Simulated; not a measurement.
# Te2Pd3: one candidate structure, part 2 of 3

Where does Te2Pd3 go from the start given, Mg3P2 type (Pn-3m, No. 224)?

DFT PBE, scalar-relativistic, plane waves, PAW.

## Step 3: A loose first relaxation

input.yaml reads:

```yaml
crystal:
  lattice:
    - [5.9715786538, 0.0, 0.0]
    - [0.0, 5.9715786538, 0.0]
    - [0.0, 0.0, 5.9715786538]
  atoms:
    - { symbol: Te, position: [0.25, 0.25, 0.25] }
    - { symbol: Te, position: [0.25, 0.75, 0.75] }
    - { symbol: Te, position: [0.75, 0.75, 0.25] }
    - { symbol: Te, position: [0.75, 0.25, 0.75] }
    - { symbol: Pd, position: [0.0, 0.5, 0.5] }
    - { symbol: Pd, position: [0.0, 0.5, 0.0] }
    - { symbol: Pd, position: [0.5, 0.0, 0.5] }
    - { symbol: Pd, position: [0.0, 0.0, 0.5] }
    - { symbol: Pd, position: [0.5, 0.0, 0.0] }
    - { symbol: Pd, position: [0.5, 0.5, 0.0] }
basis:
  ecutwfc: 420
kpoints:
  mp_grid: { grid: [4, 4, 4] }
hamiltonian:
  xc: pbe
scf:
  occupations: { method: gaussian, width: 0.1 }
  lower_state_search: "off"
output:
  forces: true
  stress: true
  eigenvalues: true
relax:
  adjacent_minimum: "off"
  f_tol: 0.04
  max_steps: 70
  cell: { stress_tol: 0.4 }
```

Command:

```
> dft run input.yaml --threads 1 --pin off --max-ram 2560MiB --backend cpu --events-out ev --progress --plain --runs-dir out
```

The program printed:

```text
Warning: RAYON_NUM_THREADS=1 ignored (pool sized by the plan → 1); use --threads N
Engine: dft, aarch64-unknown-linux-gnu
Pseudopotentials: kind: paw
Pseudopotential: Te, paw, valence charge 16, recommended cutoff 420 eV (normal), Te.paw
Pseudopotential: Pd, paw, valence charge 18, recommended cutoff 420 eV (normal), Pd.paw
Functional definition: PBE
  parameter kappa = 0.804
  parameter beta = 0.06672455060314922
  exchange = pbe_x(kappa = kappa, mu = beta*pi^2/3)
  correlation = pbe_c(beta = beta)
Crystal: 10 atoms, lattice volume = 212.945 Å³
Basis set: ecut = 420 eV, 4139 PW (Γ), exchange–correlation on 80×80×80 points (8 copies of the dense FFT grid, shifted against one another)
Bands: 104, of which v1, the nominal top of the filled ones, is band 86 counted from 1 (85 counted from 0)
Symmetry: 48 space group operations
Space group: Pn-3m (ITA 224), of the structure as read, at distance tolerance 6.0e-5 Å
k-points: 10 of 64
Non-local potential: Te, projectors of the file, l = 0: 2, l = 1: 2, l = 2: 2, l = 3: 2
Non-local potential: Pd, projectors of the file, l = 0: 2, l = 1: 2, l = 2: 2, l = 3: 1
PAW form: soft (Blöchl's): semilocal exchange-correlation on the pseudo side does not see the compensation charge
PAW one-centre angular grid: Te, 590 points (default); XC on 64 Gauss nodes
PAW one-centre angular grid: Pd, 590 points (default); XC on 64 Gauss nodes
Initial density: superposition of atomic densities (neutral atoms: chi_scale 0, normalization atom), corrected by the library's trained network
Initial wavefunctions: pseudopotential atomic-orbital guess
Functional: x = pbe(κ = 0.804, μ = 0.2195149727645171), c = pbe(β = 0.06672455060314922)
SCF iter   1: F=—  HF=-69757.801011 eV  |F-HF|=—  |Δ(HF+E_count)|=         —  Δρ=2.53e-3  dr2=5.09e-3  ethr=1.77e-3  ⟨swp⟩=5.7  Hψ=3913  notcnv=0  defer=36
preconditioner: auto → LDOS  [metal: Δε(μ)=0.022 eV  Ē_g=9.052 eV  σ=0.100 eV  W_gap=0.12  n_scr=80 (ndim 8)  ℏωp=23.3 eV  f_vac=0.083  D(μ)=10.08/eV (n_scr^D=80)  β→1.0]
SCF iter   2: F=—  HF=-69757.808176 eV  |F-HF|=—  |Δ(HF+E_count)|=   7.17e-3  Δρ=8.91e-4  dr2=1.50e-3  ethr=2.96e-6  ⟨swp⟩=2.0  Hψ=2000  notcnv=0  defer=58
SCF iter   3: F=—  HF=-69757.808046 eV  |F-HF|=—  |Δ(HF+E_count)|=   1.30e-4  Δρ=2.74e-4  dr2=1.38e-4  ethr=8.72e-7  ⟨swp⟩=2.0  Hψ=1711  notcnv=0  defer=58
SCF iter   4: F=—  HF=-69757.808038 eV  |F-HF|=—  |Δ(HF+E_count)|=   7.95e-6  Δρ=1.40e-4  dr2=4.63e-5  ethr=8.01e-8  ⟨swp⟩=2.0  Hψ=1785  notcnv=0  defer=58
SCF iter   5: F=—  HF=-69757.807585 eV  |F-HF|=—  |Δ(HF+E_count)|=   4.53e-4  Δρ=6.92e-5  dr2=1.08e-5  ethr=2.69e-8  ⟨swp⟩=2.0  Hψ=1122  notcnv=0  defer=58
SCF iter   6: F=—  HF=-69757.807584 eV  |F-HF|=—  |Δ(HF+E_count)|=   1.22e-6  Δρ=1.65e-5  dr2=8.26e-7  ethr=6.26e-9  ⟨swp⟩=2.1  Hψ=1278  notcnv=0  defer=58
SCF iter   7: F=-69757.807584 eV  HF=-69757.807584 eV  |F-HF|=1.84e-8  |Δ(HF+E_count)|=   1.59e-7  Δρ=2.94e-6  dr2=2.87e-8  ethr=5.81e-11  ⟨swp⟩=10.7  Hψ=5571  notcnv=0
SCF 1 converged in 7 iterations: F = -69757.807584 eV  dr2 = 2.87e-8
relax step   1: F+E_penalty+E_count = -69757.80758375 eV  Δ(F+E_penalty+E_count) = +0.000e0 eV  max|allowed force component| = 6.361e-18 eV/Å  Δτ_max = 0.0000 Å  P = +12.415 GPa  Ω = 212.945 Å³  (7 SCF iters, dr2 threshold 1.00e-7 eV, accepted)
Crystal: 10 atoms, lattice volume = 245.631 Å³
Basis set: ecut = 420 eV, 4801 PW (Γ), exchange–correlation on 80×80×80 points (8 copies of the dense FFT grid, shifted against one another)
Initial density: handed on by an earlier stage of this run
Initial wavefunctions: those handed on with the density
iter 1 solved again at ethr=5.94e-4 eV; its pass at ethr=3.10e-3 eV (dr2=1.02e0 eV) is discarded
SCF iter   1: F=—  HF=-69758.800716 eV  |F-HF|=—  |Δ(HF+E_count)|=         —  Δρ=1.52e-2  dr2=1.02e0  ethr=5.94e-4  ⟨swp⟩=2.5  Hψ=5226  notcnv=0
preconditioner: auto → LDOS  [metal: Δε(μ)=0.030 eV  Ē_g=8.235 eV  σ=0.100 eV  W_gap=0.17  n_scr=80 (ndim 8)  ℏωp=21.7 eV  f_vac=0.112  D(μ)=10.51/eV (n_scr^D=80)  β→1.0]
SCF iter   2: F=—  HF=-69758.615924 eV  |F-HF|=—  |Δ(HF+E_count)|=   1.85e-1  Δρ=4.71e-3  dr2=8.53e-2  ethr=5.94e-4  ⟨swp⟩=2.0  Hψ=1522  notcnv=0
SCF iter   3: F=—  HF=-69758.610077 eV  |F-HF|=—  |Δ(HF+E_count)|=   5.85e-3  Δρ=5.22e-3  dr2=7.43e-2  ethr=4.96e-5  ⟨swp⟩=2.0  Hψ=2069  notcnv=0  defer=52
SCF iter   4: F=—  HF=-69758.595014 eV  |F-HF|=—  |Δ(HF+E_count)|=   1.51e-2  Δρ=5.42e-4  dr2=1.35e-3  ethr=4.32e-5  ⟨swp⟩=2.0  Hψ=1287  notcnv=0  defer=52
SCF iter   5: F=—  HF=-69758.594741 eV  |F-HF|=—  |Δ(HF+E_count)|=   2.73e-4  Δρ=1.50e-4  dr2=3.59e-5  ethr=7.87e-7  ⟨swp⟩=2.0  Hψ=1554  notcnv=0  defer=52
SCF iter   6: F=—  HF=-69758.593847 eV  |F-HF|=—  |Δ(HF+E_count)|=   8.95e-4  Δρ=4.07e-5  dr2=5.45e-6  ethr=2.09e-8  ⟨swp⟩=2.0  Hψ=1556  notcnv=0  defer=52
SCF iter   7: F=-69758.593848 eV  HF=-69758.593848 eV  |F-HF|=1.29e-7  |Δ(HF+E_count)|=   1.46e-6  Δρ=7.45e-6  dr2=1.06e-7  ethr=5.81e-10  ⟨swp⟩=11.1  Hψ=5277  notcnv=0
SCF 2 converged in 7 iterations: F = -69758.593848 eV  dr2 = 1.06e-7
relax step   2: F+E_penalty+E_count = -69758.59384819 eV  Δ(F+E_penalty+E_count) = -7.863e-1 eV  max|allowed force component| = 1.156e-17 eV/Å  Δτ_max = 0.0000 Å  P = -2.501 GPa  Ω = 245.631 Å³  energy of the carried Pulay correction = -8.924e-3 eV  (7 SCF iters, dr2 threshold 1.00e-6 eV, accepted)
Crystal: 10 atoms, lattice volume = 239.471 Å³
Basis set: ecut = 420 eV, 4697 PW (Γ), exchange–correlation on 80×80×80 points (8 copies of the dense FFT grid, shifted against one another)
iter 1 solved again at ethr=1.66e-5 eV; its pass at ethr=3.10e-3 eV (dr2=2.85e-2 eV) is discarded
SCF iter   1: F=—  HF=-69758.662267 eV  |F-HF|=—  |Δ(HF+E_count)|=         —  Δρ=2.67e-3  dr2=2.93e-2  ethr=1.66e-5  ⟨swp⟩=2.1  Hψ=4057  notcnv=0
preconditioner: auto → LDOS  [metal: Δε(μ)=0.033 eV  Ē_g=8.231 eV  σ=0.100 eV  W_gap=0.19  n_scr=80 (ndim 8)  ℏωp=22.0 eV  f_vac=0.109  D(μ)=12.40/eV (n_scr^D=122)  β→1.0]
SCF iter   2: F=—  HF=-69758.657137 eV  |F-HF|=—  |Δ(HF+E_count)|=   5.13e-3  Δρ=8.68e-4  dr2=3.27e-3  ethr=1.66e-5  ⟨swp⟩=2.0  Hψ=1272  notcnv=0
SCF iter   3: F=—  HF=-69758.656822 eV  |F-HF|=—  |Δ(HF+E_count)|=   3.15e-4  Δρ=9.21e-4  dr2=2.40e-3  ethr=1.90e-6  ⟨swp⟩=2.0  Hψ=1458  notcnv=0
SCF iter   4: F=—  HF=-69758.656345 eV  |F-HF|=—  |Δ(HF+E_count)|=   4.78e-4  Δρ=1.13e-4  dr2=5.58e-5  ethr=1.40e-6  ⟨swp⟩=2.0  Hψ=1378  notcnv=0
SCF iter   5: F=—  HF=-69758.655474 eV  |F-HF|=—  |Δ(HF+E_count)|=   8.71e-4  Δρ=3.29e-5  dr2=1.56e-6  ethr=3.24e-8  ⟨swp⟩=2.0  Hψ=1495  notcnv=0
SCF iter   6: F=-69758.655474 eV  HF=-69758.655474 eV  |F-HF|=8.51e-8  |Δ(HF+E_count)|=   4.75e-7  Δρ=8.68e-6  dr2=2.23e-7  ethr=5.81e-10  ⟨swp⟩=7.1  Hψ=4409  notcnv=0
SCF 3 converged in 6 iterations: F = -69758.655474 eV  dr2 = 2.23e-7
relax step   3: F+E_penalty+E_count = -69758.65547429 eV  Δ(F+E_penalty+E_count) = -6.163e-2 eV  max|allowed force component| = 1.237e-17 eV/Å  Δτ_max = 0.0000 Å  P = -0.572 GPa  Ω = 239.471 Å³  energy of the carried Pulay correction = -7.340e-3 eV  (6 SCF iters, dr2 threshold 1.00e-6 eV, accepted)
Crystal: 10 atoms, lattice volume = 237.703 Å³
iter 1 solved again at ethr=9.57e-7 eV; its pass at ethr=3.10e-3 eV (dr2=1.65e-3 eV) is discarded
SCF iter   1: F=—  HF=-69758.660254 eV  |F-HF|=—  |Δ(HF+E_count)|=         —  Δρ=7.88e-4  dr2=2.53e-3  ethr=9.57e-7  ⟨swp⟩=2.0  Hψ=3991  notcnv=0
preconditioner: auto → LDOS  [metal: Δε(μ)=0.040 eV  Ē_g=8.293 eV  σ=0.100 eV  W_gap=0.22  n_scr=80 (ndim 8)  ℏωp=22.1 eV  f_vac=0.106  D(μ)=12.01/eV (n_scr^D=92)  β→1.0]
SCF iter   2: F=—  HF=-69758.659822 eV  |F-HF|=—  |Δ(HF+E_count)|=   4.32e-4  Δρ=2.57e-4  dr2=2.70e-4  ethr=9.57e-7  ⟨swp⟩=2.0  Hψ=1398  notcnv=0
SCF iter   3: F=—  HF=-69758.658937 eV  |F-HF|=—  |Δ(HF+E_count)|=   8.85e-4  Δρ=2.80e-4  dr2=2.16e-4  ethr=1.57e-7  ⟨swp⟩=2.0  Hψ=1830  notcnv=0
SCF iter   4: F=—  HF=-69758.658894 eV  |F-HF|=—  |Δ(HF+E_count)|=   4.35e-5  Δρ=3.23e-5  dr2=4.70e-6  ethr=1.25e-7  ⟨swp⟩=2.0  Hψ=1378  notcnv=0
SCF iter   5: F=-69758.658893 eV  HF=-69758.658893 eV  |F-HF|=6.23e-9  |Δ(HF+E_count)|=   1.15e-6  Δρ=9.31e-6  dr2=1.25e-7  ethr=4.75e-10  ⟨swp⟩=8.4  Hψ=4677  notcnv=0
SCF 4 converged in 5 iterations: F = -69758.658893 eV  dr2 = 1.25e-7
relax step   4: F+E_penalty+E_count = -69758.65889280 eV  Δ(F+E_penalty+E_count) = -3.419e-3 eV  max|allowed force component| = 1.183e-17 eV/Å  Δτ_max = 0.0000 Å  P = +0.040 GPa  Ω = 237.703 Å³  energy of the carried Pulay correction = -6.878e-3 eV  (5 SCF iters, dr2 threshold 8.18e-7 eV, accepted)
Basis set: ecut = 420 eV, 4697 PW (Γ), exchange–correlation on 90×90×90 points (8 copies of the dense FFT grid, shifted against one another)
Initial wavefunctions: pseudopotential atomic-orbital guess (no wavefunctions were taken with the density)
iter 1 solved again at ethr=7.51e-8 eV; its pass at ethr=3.10e-3 eV (dr2=1.29e-4 eV) is discarded
SCF iter   1: F=—  HF=-69758.656868 eV  |F-HF|=—  |Δ(HF+E_count)|=         —  Δρ=4.63e-4  dr2=1.58e-5  ethr=7.51e-8  ⟨swp⟩=4.0  Hψ=6913  notcnv=0
preconditioner: auto → LDOS  [metal: Δε(μ)=0.040 eV  Ē_g=8.300 eV  σ=0.100 eV  W_gap=0.22  n_scr=80 (ndim 8)  ℏωp=22.1 eV  f_vac=0.105  D(μ)=11.90/eV (n_scr^D=92)  β→1.0]
SCF iter   2: F=—  HF=-69758.664050 eV  |F-HF|=—  |Δ(HF+E_count)|=   7.18e-3  Δρ=2.98e-5  dr2=1.36e-6  ethr=9.19e-9  ⟨swp⟩=2.1  Hψ=1664  notcnv=0
SCF iter   3: F=—  HF=-69758.663947 eV  |F-HF|=—  |Δ(HF+E_count)|=   1.03e-4  Δρ=1.23e-5  dr2=3.38e-7  ethr=7.88e-10  ⟨swp⟩=2.0  Hψ=1662  notcnv=0
SCF iter   4: F=—  HF=-69758.663948 eV  |F-HF|=—  |Δ(HF+E_count)|=   9.67e-7  Δρ=2.63e-6  dr2=2.87e-8  ethr=1.96e-10  ⟨swp⟩=2.0  Hψ=1660  notcnv=0
SCF iter   5: F=-69758.663949 eV  HF=-69758.663949 eV  |F-HF|=3.58e-9  |Δ(HF+E_count)|=   8.41e-8  Δρ=1.41e-6  dr2=5.27e-9  ethr=3.72e-12  ⟨swp⟩=8.1  Hψ=4278  notcnv=0
SCF 5 converged in 5 iterations: F = -69758.663949 eV  dr2 = 5.27e-9
relax step   5: F+E_penalty+E_count = -69758.66394851 eV  Δ(F+E_penalty+E_count) = -5.056e-3 eV  max|allowed force component| = 7.777e-18 eV/Å  Δτ_max = 0.0000 Å  P = +0.031 GPa  Ω = 237.703 Å³  stress off target by 3.14e-2 GPa  SCF on the basis re-selected at this cell (its energy is not comparable with the rows above)  (5 SCF iters)
basis re-selected at this cell: Δ(F+E_penalty+E_count) = -5.056e-3 eV, ΔP = -0.009 GPa vs the last step (what re-selecting the basis moved, of the pressure what is left beyond the Pulay correction that the steps carried, after the strain that the cell walked since its last selection, with what the two solves' SCF thresholds leave and, on support functions, any second-order correction that the steps lacked; it is no measure of the basis error at this ecutwfc). The dense FFT grid was sized anew with the basis: this SCF ran on 45×45×45 points, the steps before it on 40×40×40, so part of this shift can come from that change (see relax.cell in the input reference). This SCF's stress stands 3.14e-2 GPa from its target on what of the cell is left free (relax.cell.stress_tol is 4.00e-1 GPa) and its largest allowed force component is 7.78e-18 eV/Å (relax.f_tol is 4.00e-2 eV/Å): within both
SCF converged after 5 iterations
Free energy (F): -69758.663949 eV
Harris-Foulkes:  -69758.663949 eV  (|F-HF|=3.58e-9)
Internal energy: -69758.604423 eV  (E = F + TS)
E sigma→0 (E₀):  -69758.634186 eV
Entropy (-TS):   -0.059525 eV (-5.953 meV/atom)
Fermi energy:    12.110097 eV
--- Per-component energies (eV) ---
  E_band       = -2537.082129
  E_kinetic    = 3812.723371
  E_local      = -20789.448642  (includes V_loc(G=0)·N_el)
  E_nonlocal   = 70.943455
  E_hartree    = 9782.597823
  E_xc         = -1506.362688
  E_vxc        = -1682.781095  (∫ρ·V_xc dr)
  E_paw        = -41162.411418  (= ΣΔE_a)
  E_vpaw       = -3513.726505  (= ΣTr[D̂ρ^β])
  E_aug_tail   = 0.000552  (compensation charges beyond the density's cutoff)
  E_ewald      = -19966.646876
  E_smearing   = -0.059525  (= −TS)
  E_closure    = 0.000000  (closes the sum)
  Σ components = -69758.663949   (vs F -69758.663949, Δ=0.00e0)
--- Forces (eV/Å), atoms counted from 1 ---
  atom   1  Te    -0.00000000     0.00000000    -0.00000000
  atom   2  Te    -0.00000000     0.00000000    -0.00000000
  atom   3  Te     0.00000000     0.00000000    -0.00000000
  atom   4  Te    -0.00000000     0.00000000     0.00000000
  atom   5  Pd    -0.00000000     0.00000000    -0.00000000
  atom   6  Pd     0.00000000    -0.00000000    -0.00000000
  atom   7  Pd     0.00000000     0.00000000     0.00000000
  atom   8  Pd    -0.00000000    -0.00000000    -0.00000000
  atom   9  Pd     0.00000000    -0.00000000     0.00000000
  atom  10  Pd     0.00000000     0.00000000     0.00000000
  max |Σ_I F_I| component: 3.47e-18 eV/Å
--- Stress (GPa, compression-positive) ---
        0.031420       0.000000      -0.000000
        0.000000       0.031420      -0.000000
       -0.000000      -0.000000       0.031420
  P = ⅓ Tr σ = 0.0314 GPa (0.314 kbar)
--- Band table (eV; the first three rows and the last of 10) ---
  k-point 0: bands = ["-72.1260", "-72.1242", "-72.1242", "-72.1208", "-72.1208", "-72.1190", "-37.9232", "-37.9232", "-37.9232", "-37.9218", "-37.9218", "-37.9218", "-37.8811", "-37.8811", "-37.8811", "-37.8809", "-37.8809", "-37.8809", "-37.8623", "-37.8623", "-37.8623", "-37.8610", "-37.8610", "-37.8610", "-25.2681", "-25.2681", "-25.2650", "-25.2650", "-25.2650", "-25.2648", "-25.2648", "-25.2648", "-25.2111", "-25.2111", "-25.2103", "-25.2103", "-25.2103", "-25.2097", "-25.2097", "-25.2097", "-25.1980", "-25.1959", "-25.1959", "-25.1959", "-0.3653", "0.5291", "0.5291", "0.5291", "5.9868", "5.9868", "7.0329", "7.0329", "7.0329", "7.1735", "7.9013", "7.9013", "7.9013", "8.3037", "8.3037", "8.4299", "8.9094", "9.1570", "9.1570", "9.1570", "9.1648", "9.1648", "9.1648", "9.6150", "9.6150", "9.6150", "9.6465", "9.6465", "9.9751", "9.9751", "10.0549", "10.0549", "10.0549", "10.7663", "10.7663", "10.7663", "10.8951", "10.8951", "10.8951", "11.0205", "11.2756", "11.2756", "11.8870", "13.6451", "14.1201", "14.1201", "14.1201", "15.1690", "15.1690", "15.5392", "15.5392", "15.5392", "17.3866", "17.3866", "17.3866", "17.4775", "20.7832", "21.4304", "21.4304", "22.3382"]
  k-point 1: bands = ["-72.1257", "-72.1244", "-72.1237", "-72.1213", "-72.1206", "-72.1194", "-37.9230", "-37.9230", "-37.9219", "-37.9219", "-37.9144", "-37.9131", "-37.8817", "-37.8811", "-37.8811", "-37.8808", "-37.8808", "-37.8807", "-37.8710", "-37.8695", "-37.8623", "-37.8623", "-37.8612", "-37.8612", "-25.2676", "-25.2676", "-25.2655", "-25.2652", "-25.2650", "-25.2650", "-25.2648", "-25.2648", "-25.2109", "-25.2109", "-25.2104", "-25.2102", "-25.2102", "-25.2099", "-25.2098", "-25.2098", "-25.1977", "-25.1962", "-25.1959", "-25.1959", "-0.2474", "0.3829", "0.5299", "0.5299", "6.1155", "6.2306", "6.8459", "7.1400", "7.1400", "7.3389", "7.5502", "7.7723", "7.7723", "8.4200", "8.4586", "8.4907", "8.6077", "8.9543", "8.9543", "9.0226", "9.2016", "9.3447", "9.3447", "9.5073", "9.7097", "9.7097", "9.7494", "9.8010", "9.9207", "9.9310", "9.9310", "9.9674", "10.0352", "10.1138", "10.5324", "10.5324", "11.1241", "11.1798", "11.2727", "11.2901", "11.3171", "11.3171", "11.8824", "12.8867", "13.5023", "13.5023", "15.0393", "15.4479", "15.7352", "16.1072", "16.3759", "16.3759", "16.8489", "17.8912", "17.9206", "17.9206", "20.3072", "20.5561", "20.5561", "20.6084"]
  k-point 2: bands = ["-72.1250", "-72.1250", "-72.1225", "-72.1225", "-72.1201", "-72.1201", "-37.9228", "-37.9228", "-37.9221", "-37.9221", "-37.8934", "-37.8934", "-37.8921", "-37.8921", "-37.8811", "-37.8811", "-37.8808", "-37.8808", "-37.8797", "-37.8797", "-37.8622", "-37.8622", "-37.8614", "-37.8614", "-25.2665", "-25.2665", "-25.2664", "-25.2664", "-25.2649", "-25.2649", "-25.2648", "-25.2648", "-25.2107", "-25.2107", "-25.2104", "-25.2104", "-25.2101", "-25.2101", "-25.2098", "-25.2098", "-25.1969", "-25.1969", "-25.1959", "-25.1959", "0.0539", "0.0539", "0.5306", "0.5306", "6.4534", "6.4534", "6.8591", "6.8591", "7.3429", "7.3429", "7.5464", "7.5464", "7.8311", "7.8311", "8.5659", "8.5659", "8.8145", "8.8145", "8.8158", "8.8158", "9.5338", "9.5338", "9.5578", "9.5578", "9.6450", "9.6450", "9.7860", "9.7860", "9.8213", "9.8213", "9.8516", "9.8516", "9.9907", "9.9907", "10.1398", "10.1398", "11.2944", "11.2944", "11.3149", "11.3149", "12.0274", "12.0274", "12.1224", "12.1224", "12.7038", "12.7038", "15.8448", "15.8448", "16.0732", "16.0732", "18.1032", "18.1032", "18.1402", "18.1402", "18.1434", "18.1434", "19.0267", "19.0267", "19.1852", "19.1852"]
  k-point 9: bands = ["-72.1225", "-72.1225", "-72.1225", "-72.1225", "-72.1225", "-72.1225", "-37.8931", "-37.8931", "-37.8931", "-37.8921", "-37.8921", "-37.8921", "-37.8918", "-37.8918", "-37.8918", "-37.8918", "-37.8918", "-37.8918", "-37.8822", "-37.8808", "-37.8808", "-37.8805", "-37.8805", "-37.8804", "-25.2671", "-25.2671", "-25.2671", "-25.2651", "-25.2651", "-25.2647", "-25.2647", "-25.2647", "-25.2106", "-25.2106", "-25.2106", "-25.2103", "-25.2103", "-25.2103", "-25.2097", "-25.2097", "-25.1971", "-25.1962", "-25.1962", "-25.1962", "0.2846", "0.2846", "0.2846", "0.3860", "6.5696", "6.5696", "6.5696", "7.2463", "7.2463", "7.2463", "7.5016", "7.5016", "7.9826", "8.2379", "8.2379", "8.2379", "9.1931", "9.1931", "9.1931", "9.3981", "9.3981", "9.4178", "9.4178", "9.4178", "9.4609", "9.5048", "9.5048", "9.5048", "9.5097", "9.5097", "9.5097", "9.5864", "9.5864", "9.5864", "9.9012", "9.9012", "9.9012", "10.3470", "12.7266", "12.7266", "12.7266", "13.0640", "13.0640", "13.6657", "13.6657", "13.6657", "14.3293", "14.3293", "14.3293", "16.5804", "17.1793", "17.1793", "18.0515", "18.0515", "18.0515", "19.1318", "19.1318", "19.1318", "19.6051", "19.6051"]
--- Relaxed structure (4 steps of the walk, 4 accepted, 1 SCFs on fresh bases) ---
  F+E_penalty+E_count = -69758.66394851 eV   max|allowed force component| = 7.777e-18 eV/Å   (the final SCF, on the basis selected at the relaxed cell)
  cell:  # Å, volume = 237.7033 Å³
    - [6.194577783505961, -8.409894090490931e-33, 1.2197556314452493e-33]
    - [-8.281498760865114e-33, 6.194577783505961, -6.419766481290786e-35]
    - [1.9259299443872356e-34, -6.419766481290786e-35, 6.194577783505961]
  atoms:
    - { symbol: Te, position: [0.25, 0.25, 0.25] }
    - { symbol: Te, position: [0.25, 0.75, 0.75] }
    - { symbol: Te, position: [0.75, 0.75, 0.25] }
    - { symbol: Te, position: [0.75, 0.25, 0.75] }
    - { symbol: Pd, position: [1.0821169288522804e-33, 0.5, 0.5] }
    - { symbol: Pd, position: [2.866705724674516e-33, 0.5, -1.2339010436776728e-33] }
    - { symbol: Pd, position: [0.5, -2.532858571442506e-34, 0.5] }
    - { symbol: Pd, position: [1.3878352654859842e-33, -6.9271397177818945e-34, 0.5] }
    - { symbol: Pd, position: [0.5, -2.8956891248099774e-34, 1.550487499201597e-33] }
    - { symbol: Pd, position: [0.5, 0.5, -2.7441580255035707e-34] }
```

Wall time 59 s (1 thread of Arm Neoverse V2, shared host); peak memory 0.58 GiB.

Relaxation path:

```
step  E - E(step 1) (eV/cell)  largest force component (eV/Å)  pressure (GPa)  volume (Å³)
   1                   0.0000                          0.0000           12.41       212.95
   2                  -0.7863                          0.0000           -2.50       245.63
   3                  -0.8479                          0.0000           -0.57       239.47
   4                  -0.8513                          0.0000            0.04       237.70
   5                  -0.8564                          0.0000            0.03       237.70
```

Step 1 is the start. Step 5 repeats the geometry before it on a plane-wave basis chosen anew for that cell, so its energy need not be comparable with the rows above.

|  | before | after | change |
| --- | --- | --- | --- |
| a (Å) | 5.972 | 6.195 | +3.7 % |
| b (Å) | 5.972 | 6.195 | +3.7 % |
| c (Å) | 5.972 | 6.195 | +3.7 % |
| volume (Å³/atom) | 21.29 | 23.77 | +11.6 % |
| shortest distance (Å) | 2.586 | 2.682 | +3.7 % |
| space group (0.01 Å) | Pn-3m | Pn-3m | same |

The run keeps the 48 symmetry operations of the start, so it could not have lowered the symmetry.

(Continued in part 3 of 3.)
